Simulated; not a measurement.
# GdPd (CrB type): zero-pressure volume and bulk modulus with PBE + D3(BJ)-ATM, part 2 of 4

What volume and stiffness does PBE + D3(BJ)-ATM with U = 6 eV on Gd 4f give for GdPd (CrB type)?

DFT PBE + D3(BJ)-ATM with U = 6 eV on Gd 4f, scalar-relativistic, plane waves, PAW. Earlier steps stand in the parts before.

### 3 Stepping to 22.497 Å³/atom

Contents of input.yaml:

```yaml
crystal:
  lattice:
    - [1.8642787158, -5.3030675999, 0.0]
    - [1.8642787158, 5.3030675999, 0.0]
    - [0.0, 0.0, 4.5510879952]
  atoms:
    - { symbol: Gd, position: [0.8612808344, 0.1387191656, 0.25], spin: 7.82 }
    - { symbol: Gd, position: [0.1387191656, 0.8612808344, 0.75], spin: 7.82 }
    - { symbol: Pd, position: [0.5857625399, 0.4142374601, 0.25] }
    - { symbol: Pd, position: [0.4142374601, 0.5857625399, 0.75] }
basis:
  ecutwfc: 420
  ecutrho_ratio: 4
kpoints:
  mp_grid: { grid: [8, 8, 8] }
hamiltonian:
  xc: pbe
  dispersion: d3bjatm
  hubbard:
    sites:
      - { species: Gd, l: f, u_eff: 6.0, starting_ns: start.occupation_matrices }
    ns_hold: { iters: 6 }
scf:
  occupations: { method: gaussian, width: 0.05 }
  lower_state_search: "off"
output:
  forces: true
  stress: true
  eigenvalues: true
  populations: true
magnetization:
  spin_polarized: true
relax:
  f_tol: 0.01
  max_steps: 40
  cell: { stress_tol: 0.1, fix: [volume] }
```

The open shells start from the occupation matrices of the run at the neighbouring geometry (file start.occupation_matrices).

The run is started by

```sh
$ dft run input.yaml --threads 4 --pin off --max-ram 6144MiB --backend cpu --events-out ev --progress --plain --runs-dir out
```

The log of the run:

```text
Warning: RAYON_NUM_THREADS=4 ignored (pool sized by the plan → 4); use --threads N
Gd: projections on atomic orbitals take those of the free atom [Kr 4d10] 4f7 5s2 5p6 5d1 6s2, of charge +0.00 (hamiltonian.pseudopotentials.projection_atoms); the dataset's partial waves leave at most 2.5e-4 of an orbital's norm unspanned inside its sphere
Pd: projections on atomic orbitals take those of the free atom [Ar 3d10] 4s2 4p6 4d10, of charge +0.00 (hamiltonian.pseudopotentials.projection_atoms); the dataset's partial waves leave at most 1.0e-5 of an orbital's norm unspanned inside its sphere
hamiltonian.hubbard.sites[].starting_ns: atoms 0, 1 take their starting occupation matrices from start.occupation_matrices, whose run converged (SHA-256 )
Engine: dft, aarch64-unknown-linux-gnu
Pseudopotentials: kind: paw
Pseudopotential: Gd, paw, valence charge 18, recommended cutoff 420 eV (normal), Gd.paw
Pseudopotential: Pd, paw, valence charge 18, recommended cutoff 420 eV (normal), Pd.paw
Functional definition: PBE
  parameter kappa = 0.804
  parameter beta = 0.06672455060314922
  exchange = pbe_x(kappa = kappa, mu = beta*pi^2/3)
  correlation = pbe_c(beta = beta)
Crystal: 4 atoms, lattice volume = 89.988 Å³
Basis set: ecut = 420 eV, 1745 PW (Γ), exchange–correlation on 80×80×64 points (8 copies of the dense FFT grid, shifted against one another)
Bands: 53, of which v1, the nominal top of the filled ones, is band 36 counted from 1 (35 counted from 0)
Symmetry: 8 space group operations
Space group: Cmcm (ITA 63), of the structure as read, at distance tolerance 4.5e-5 Å
Magnetic group: BNS 63.457 (UNI 555), of the structure as read, at distance tolerance 4.5e-5 Å
k-points: 105 of 512
Non-local potential: Gd, projectors of the file, l = 0: 3, l = 1: 2, l = 2: 2, l = 3: 3
Non-local potential: Pd, projectors of the file, l = 0: 2, l = 1: 2, l = 2: 2, l = 3: 1
PAW form: soft (Blöchl's): semilocal exchange-correlation on the pseudo side does not see the compensation charge
PAW one-centre angular grid: Gd, 590 points (default); XC on 64 Gauss nodes
PAW one-centre angular grid: Pd, 590 points (default); XC on 64 Gauss nodes
Initial density: superposition of atomic densities (chi_scale 0.1, normalization cell, long waves kept (reshape's long-wave potential 0.00 eV rms))
Starting moments: Σ|m| = 15.64 μB on 2 of 4 sites
Initial wavefunctions: pseudopotential atomic-orbital guess
Functional: x = pbe(κ = 0.804, μ = 0.2195149727645171), c = pbe(β = 0.06672455060314922)
SCF iter   1: F=—  HF=-32647.445204 eV  |F-HF|=—  |Δ(HF+E_count)|=         —  Δρ=4.47e-1 (↑3.50e-1 ↓4.47e-1)  dr2=9.55e2  dr2_m=8.97e0  M=8.701 μB ∫|m|=9.172 μB  β_m=0.30  ethr=3.10e-3  ⟨swp⟩=6.1  Hψ=35880  notcnv=0  defer=15
preconditioner: auto → Kerker (q_TF=auto, 2.629 Å⁻¹)  [metal: Δε(μ)=0.000 eV  Ē_g=11.041 eV  σ=0.050 eV  W_gap=0.00  n_scr=26 (ndim 8)  ℏωp=28.2 eV  f_vac=0.000  D(μ)=54.93/eV (n_scr^D=1760)]
spin=Collinear: Kerker preconditioning applied to the charge; magnetization (m = ρ↑ − ρ↓) channel mixes plain (no charge-response kernel on spin).
SCF iter   2: F=—  HF=-32663.197135 eV  |F-HF|=—  |Δ(HF+E_count)|=    1.58e1  Δρ=5.16e-1 (↑5.16e-1 ↓3.20e-1)  dr2=5.69e2  dr2_m=1.21e1  M=6.175 μB ∫|m|=6.253 μB  β_m=0.30  ethr=3.10e-3  ⟨swp⟩=8.5  Hψ=39439  notcnv=0  defer=1048
SCF iter   3: F=—  HF=-32609.608164 eV  |F-HF|=—  |Δ(HF+E_count)|=    5.36e1  Δρ=2.74e-1 (↑2.44e-1 ↓2.74e-1)  dr2=3.66e0  dr2_m=5.44e1  M=14.921 μB ∫|m|=15.132 μB  β_m=1.00  ethr=3.10e-3  ⟨swp⟩=5.9  Hψ=41157  notcnv=0  defer=888
SCF iter   4: F=—  HF=-32601.297297 eV  |F-HF|=—  |Δ(HF+E_count)|=    8.31e0  Δρ=3.49e-2 (↑1.91e-2 ↓3.49e-2)  dr2=1.56e0  dr2_m=1.87e-1  M=14.882 μB ∫|m|=15.111 μB  β_m=1.00  ethr=3.10e-3  ⟨swp⟩=2.8  Hψ=22122  notcnv=0  defer=848
SCF iter   5: F=—  HF=-32607.972995 eV  |F-HF|=—  |Δ(HF+E_count)|=    6.68e0  Δρ=1.08e-2 (↑1.08e-2 ↓1.01e-2)  dr2=3.66e-1  dr2_m=3.72e-4  M=14.802 μB ∫|m|=15.036 μB  β_m=0.30  ethr=2.16e-3  ⟨swp⟩=2.8  Hψ=22993  notcnv=0  defer=858
Mixer restart at iter 5: flushing history
spin-set hold released at iteration 5 (site moments contracting): the magnetisation degrees of freedom join the quasi-Newton model from the next iteration; the mixer history was flushed
SCF iter   6: F=—  HF=-32611.761927 eV  |F-HF|=—  |Δ(HF+E_count)|=    3.79e0  Δρ=7.01e-3 (↑7.01e-3 ↓5.29e-3)  dr2=1.37e-1  dr2_m=1.65e-3  M=14.779 μB ∫|m|=15.000 μB  β_m=0.65  ethr=5.09e-4  ⟨swp⟩=2.3  Hψ=20468  notcnv=0  defer=851
SCF iter   7: F=—  HF=-32615.233325 eV  |F-HF|=—  |Δ(HF+E_count)|=    3.47e0  Δρ=6.52e-3 (↑6.52e-3 ↓3.58e-3)  dr2=6.72e-2  dr2_m=7.54e-3  M=14.708 μB ∫|m|=14.909 μB  β_m=0.65  ethr=1.90e-4  ⟨swp⟩=4.3  Hψ=26877  notcnv=0  defer=860
Mixer restart at iter 7: flushing history
SCF iter   8: F=—  HF=-32615.205754 eV  |F-HF|=—  |Δ(HF+E_count)|=         —  Δρ=1.55e-3 (↑1.55e-3 ↓1.19e-3)  dr2=5.41e-3  dr2_m=8.19e-4  M=14.714 μB ∫|m|=14.906 μB  β_m=0.65  ethr=9.33e-5  ⟨swp⟩=3.6  Hψ=22930  notcnv=0  defer=846
SCF iter   9: F=—  HF=-32615.205296 eV  |F-HF|=—  |Δ(HF+E_count)|=   4.59e-4  Δρ=7.11e-4 (↑6.86e-4 ↓7.11e-4)  dr2=1.87e-3  dr2_m=1.41e-4  M=14.710 μB ∫|m|=14.900 μB  β_m=0.82  ethr=7.51e-6  ⟨swp⟩=1.8  Hψ=15870  notcnv=0  defer=845
SCF iter  10: F=—  HF=-32615.205123 eV  |F-HF|=—  |Δ(HF+E_count)|=   1.73e-4  Δρ=3.46e-4 (↑3.46e-4 ↓2.96e-4)  dr2=4.27e-4  dr2_m=2.43e-6  M=14.707 μB ∫|m|=14.893 μB  β_m=0.81  ethr=2.60e-6  ⟨swp⟩=2.4  Hψ=18535  notcnv=0  defer=844
SCF iter  11: F=—  HF=-32615.205094 eV  |F-HF|=—  |Δ(HF+E_count)|=   2.84e-5  Δρ=1.72e-4 (↑1.72e-4 ↓1.66e-4)  dr2=1.33e-4  dr2_m=1.14e-6  M=14.706 μB ∫|m|=14.892 μB  β_m=0.85  ethr=5.93e-7  ⟨swp⟩=2.1  Hψ=14458  notcnv=0  defer=844
SCF iter  12: F=—  HF=-32615.205084 eV  |F-HF|=—  |Δ(HF+E_count)|=   9.67e-6  Δρ=7.27e-5 (↑6.08e-5 ↓7.27e-5)  dr2=2.49e-5  dr2_m=8.02e-8  M=14.705 μB ∫|m|=14.890 μB  β_m=0.76  ethr=1.84e-7  ⟨swp⟩=1.7  Hψ=13584  notcnv=0  defer=844
SCF iter  13: F=—  HF=-32615.205085 eV  |F-HF|=—  |Δ(HF+E_count)|=   4.83e-8  Δρ=2.01e-5 (↑1.75e-5 ↓2.01e-5)  dr2=2.29e-6  dr2_m=2.38e-8  M=14.704 μB ∫|m|=14.890 μB  β_m=0.74  ethr=3.46e-8  ⟨swp⟩=2.3  Hψ=16424  notcnv=0  defer=844
SCF iter  14: F=—  HF=-32615.205084 eV  |F-HF|=—  |Δ(HF+E_count)|=   2.20e-7  Δρ=7.52e-6 (↑4.31e-6 ↓7.52e-6)  dr2=2.17e-7  dr2_m=4.54e-9  M=14.704 μB ∫|m|=14.889 μB  β_m=0.87  ethr=3.19e-9  ⟨swp⟩=2.1  Hψ=16348  notcnv=0  defer=844
iter 15 did not close the SCF: its close was put off until two iterations running show no level that it waits for move by more than its bar (scf_convergence_deferred on its scf_iter line)
SCF iter  15: F=-32615.205084 eV  HF=-32615.205084 eV  |F-HF|=5.82e-10  |Δ(HF+E_count)|=   3.08e-9  Δρ=1.24e-6 (↑1.24e-6 ↓1.21e-6)  dr2=6.67e-9  dr2_m=2.02e-10  M=14.704 μB ∫|m|=14.889 μB  β_m=0.94  ethr=1.39e-10  ⟨swp⟩=12.9  Hψ=55842  notcnv=0
iter 16 did not close the SCF: its close was put off until two iterations running show no level that it waits for move by more than its bar (scf_convergence_deferred on its scf_iter line)
SCF iter  16: F=-32615.205084 eV  HF=-32615.205084 eV  |F-HF|=7.28e-11  |Δ(HF+E_count)|=   1.87e-9  Δρ=3.01e-7 (↑3.01e-7 ↓2.81e-7)  dr2=2.58e-10  dr2_m=1.33e-11  M=14.704 μB ∫|m|=14.889 μB  β_m=0.97  ethr=9.26e-12  ⟨swp⟩=1.2  Hψ=28250  notcnv=0
SCF iter  17: F=-32615.205084 eV  HF=-32615.205084 eV  |F-HF|=3.64e-12  |Δ(HF+E_count)|=  4.73e-11  Δρ=5.11e-8 (↑4.87e-8 ↓5.11e-8)  dr2=6.30e-12  dr2_m=9.05e-14  M=14.704 μB ∫|m|=14.889 μB  ethr=1.00e-12  ⟨swp⟩=1.0  Hψ=25578  notcnv=0
SCF 1 converged in 17 iterations: F = -32615.205084 eV  dr2 = 6.30e-12
relax step   1: F+E_penalty+E_count = -32615.20508430 eV  Δ(F+E_penalty+E_count) = +0.000e0 eV  max|allowed force component| = 3.464e-3 eV/Å  Δτ_max = 0.0000 Å  P = +0.036 GPa  Ω = 89.988 Å³  fix = [volume]  reactions: volume +0.036 GPa  (17 SCF iters, dr2 threshold 1.00e-7 eV, accepted)
[... 15 lines left out ...]
relax step   2: F+E_penalty+E_count = -32615.20515653 eV  Δ(F+E_penalty+E_count) = -7.223e-5 eV  max|allowed force component| = 2.713e-3 eV/Å  Δτ_max = 0.0008 Å  P = +0.044 GPa  Ω = 89.988 Å³  energy of the carried Pulay correction = +7.877e-7 eV  fix = [volume]  reactions: volume +0.044 GPa  (7 SCF iters, dr2 threshold 3.02e-8 eV, accepted)
[... 16 lines left out ...]
relax step   3: F+E_penalty+E_count = -32615.20515473 eV  Δ(F+E_penalty+E_count) = +1.805e-6 eV  max|allowed force component| = 2.706e-3 eV/Å  Δτ_max = 0.0000 Å  P = +0.044 GPa  Ω = 89.988 Å³  fix = [volume]  reactions: volume +0.044 GPa  stress off target by 3.01e-2 GPa on what of the cell is left free  SCF on the basis re-selected at this cell (its energy is not comparable with the rows above)  (10 SCF iters)
basis re-selected at this cell: Δ(F+E_penalty+E_count) = +1.805e-6 eV, ΔP = +0.000 GPa vs the last step (what re-selecting the basis moved, of the pressure what is left beyond the Pulay correction that the steps carried, after the strain that the cell walked since its last selection, with what the two solves' SCF thresholds leave and, on support functions, any second-order correction that the steps lacked; it is no measure of the basis error at this ecutwfc). This SCF's stress stands 3.01e-2 GPa from its target on what of the cell is left free (relax.cell.stress_tol is 1.00e-1 GPa) and its largest allowed force component is 2.71e-3 eV/Å (relax.f_tol is 1.00e-2 eV/Å): within both
SCF converged after 10 iterations
Magnetization: 14.7011 μB (43.3506 up, 28.6494 down)
Absolute magnetization: 14.8870 μB (∫|ρ↑−ρ↓|, with the PAW one-centre terms)
Spin contamination: 0.0284 ħ² per cell (⟨S²⟩ above its minimum at these occupations)
Per-site moments (μB) at R_I (Å): [(7.106416879029579, 1.2037156445265738), (7.106416879029577, 1.2037156445265738), (-0.026442895892254743, 1.2018570916128517), (-0.026442895892253297, 1.2018570916128517)]
Free energy (F): -32615.205155 eV
Harris-Foulkes:  -32615.205155 eV  (|F-HF|=0.00e0)
Internal energy: -32615.202273 eV  (E = F + TS)
E sigma→0 (E₀):  -32615.203714 eV
Entropy (-TS):   -0.002881 eV (-0.720 meV/atom)
Fermi energy:    15.944664 eV
--- Per-component energies (eV) ---
  E_band       = -425.076570
  E_kinetic    = 1843.786871
  E_local      = -8268.889743  (includes V_loc(G=0)·N_el)
  E_nonlocal   = 1001.752569
  E_hartree    = 3419.905282
  E_xc         = -808.911666
  E_vxc        = -935.483086  (∫ρ·V_xc dr)
  E_hubbard    = 0.141626  (on-site DFT+U / exact-exchange correction)
  E_vhub       = -41.829231  (the Hubbard potential's part of the band-sum identity)
  E_paw        = -20396.024558  (= ΣΔE_a)
  E_vpaw       = -864.224869  (= ΣTr[D̂ρ^β])
  E_aug_tail   = 0.000405  (compensation charges beyond the density's cutoff)
  E_ewald      = -9405.034604
  E_disp       = -1.928455  (pairwise vdW)
  E_smearing   = -0.002881  (= −TS)
  E_closure    = -0.000000  (closes the sum)
  Σ components = -32615.205155   (vs F -32615.205155, Δ=0.00e0)
--- Specified on-site occupations, and those of the state reported ---
  electrons in the specified blocks: 14.0377 specified, 14.0375 found
  site 0 (l=f) ↓: largest change of an orbital's occupation 0.0000; electrons 0.0214 specified, 0.0212 found; spectral distance 0.0001
  site 1 (l=f) ↓: largest change of an orbital's occupation 0.0000; electrons 0.0214 specified, 0.0212 found; spectral distance 0.0001
  site 0 (l=f) ↑: largest change of an orbital's occupation 0.0000; electrons 6.9975 specified, 6.9975 found; spectral distance 0.0000
  site 1 (l=f) ↑: largest change of an orbital's occupation 0.0000; electrons 6.9975 specified, 6.9975 found; spectral distance 0.0000
--- Forces (eV/Å), atoms counted from 1 ---
  atom   1  Gd    -0.00000000     0.00270589     0.00000000
  atom   2  Gd     0.00000000    -0.00270589     0.00000000
  atom   3  Pd    -0.00000000     0.00217387     0.00000000
  atom   4  Pd     0.00000000    -0.00217387     0.00000000
  max |Σ_I F_I| component: 3.47e-18 eV/Å
--- Stress (GPa, compression-positive) ---
        0.048342      -0.000000       0.000000
       -0.000000       0.013996      -0.000000
        0.000000      -0.000000       0.069808
  P = ⅓ Tr σ = 0.0440 GPa (0.440 kbar)
--- Band table (eV; the first three rows and the last of 210) ---
  k-point 0 ↑: bands = ["-68.7690", "-68.7606", "-34.5400", "-34.5349", "-34.5006", "-34.4743", "-34.4671", "-34.4634", "-29.5381", "-29.5016", "-7.0856", "-6.9876", "-6.8045", "-6.7612", "-6.7589", "-6.7437", "7.7244", "7.7339", "7.7439", "7.7468", "7.7529", "7.7674", "7.7722", "7.7749", "7.7840", "7.7869", "7.7952", "7.8000", "7.8019", "7.8069", "9.7497", "11.4487", "11.6309", "11.8481", "12.0291", "12.2337", "12.8101", "12.9298", "13.1726", "13.3038", "13.7190", "14.0461", "16.5939", "16.8123", "17.0084", "17.5872", "18.1201", "18.3527", "18.4552", "19.6208", "20.3136", "20.5166", "20.8021"]
[... 3 lines left out ...]
Occupation matrices written to <dir>
--- Relaxed structure (2 steps of the walk, 2 accepted, 1 SCFs on fresh bases) ---
  F+E_penalty+E_count = -32615.20515473 eV   max|allowed force component| = 2.706e-3 eV/Å   (the final SCF, on the basis selected at the relaxed cell)
  cell:  # Å, volume = 89.9877 Å³
    - [1.865865445022026, -5.2964744407907025, 0.0]
    - [1.865865445022026, 5.2964744407907025, 0.0]
    - [0.0, 0.0, 4.552878225832124]
  atoms:
    - { symbol: Gd, position: [0.8613097479485397, 0.1386902520514603, 0.24999999999999997] }
    - { symbol: Gd, position: [0.1386902520514603, 0.8613097479485397, 0.7499999999999999] }
    - { symbol: Pd, position: [0.585834187289552, 0.4141658127104479, 0.24999999999999997] }
    - { symbol: Pd, position: [0.4141658127104479, 0.585834187289552, 0.7499999999999999] }
--- Löwdin populations: 4 sites ---
  site symbol       q [e]    m [muB]
     0     Gd     18.4215     7.3755
     1     Gd     18.4215     7.3755
     2     Pd     17.2654    -0.0424
     3     Pd     17.2654    -0.0424
  spilling = 0.008696 (of n_electrons = 72.000000)
```

It took 66 s on 4 threads of Arm Neoverse V1, shared host; peak memory 1.2 GiB.

Relaxation path:

| step | energy from step 1 (meV/atom) | largest force component (eV/Å) | pressure (GPa) | volume (Å³/atom) |
| --- | --- | --- | --- | --- |
| 1 | 0.0 | 0.003 | 0.04 | 22.497 |
| 2 | 0.0 | 0.003 | 0.04 | 22.497 |
| 3 | 0.0 | 0.003 | 0.04 | 22.497 |

Step 1 is the start. Step 3 repeats the geometry before it on a plane-wave basis chosen anew for the final cell, which leaves the energy as it was.

Result: volume 22.497 Å³/atom, pressure 0.04 GPa, a metal on this mesh, moments in the atoms' spheres Gd 7.11 μB.

(Continued in part 3 of 4.)
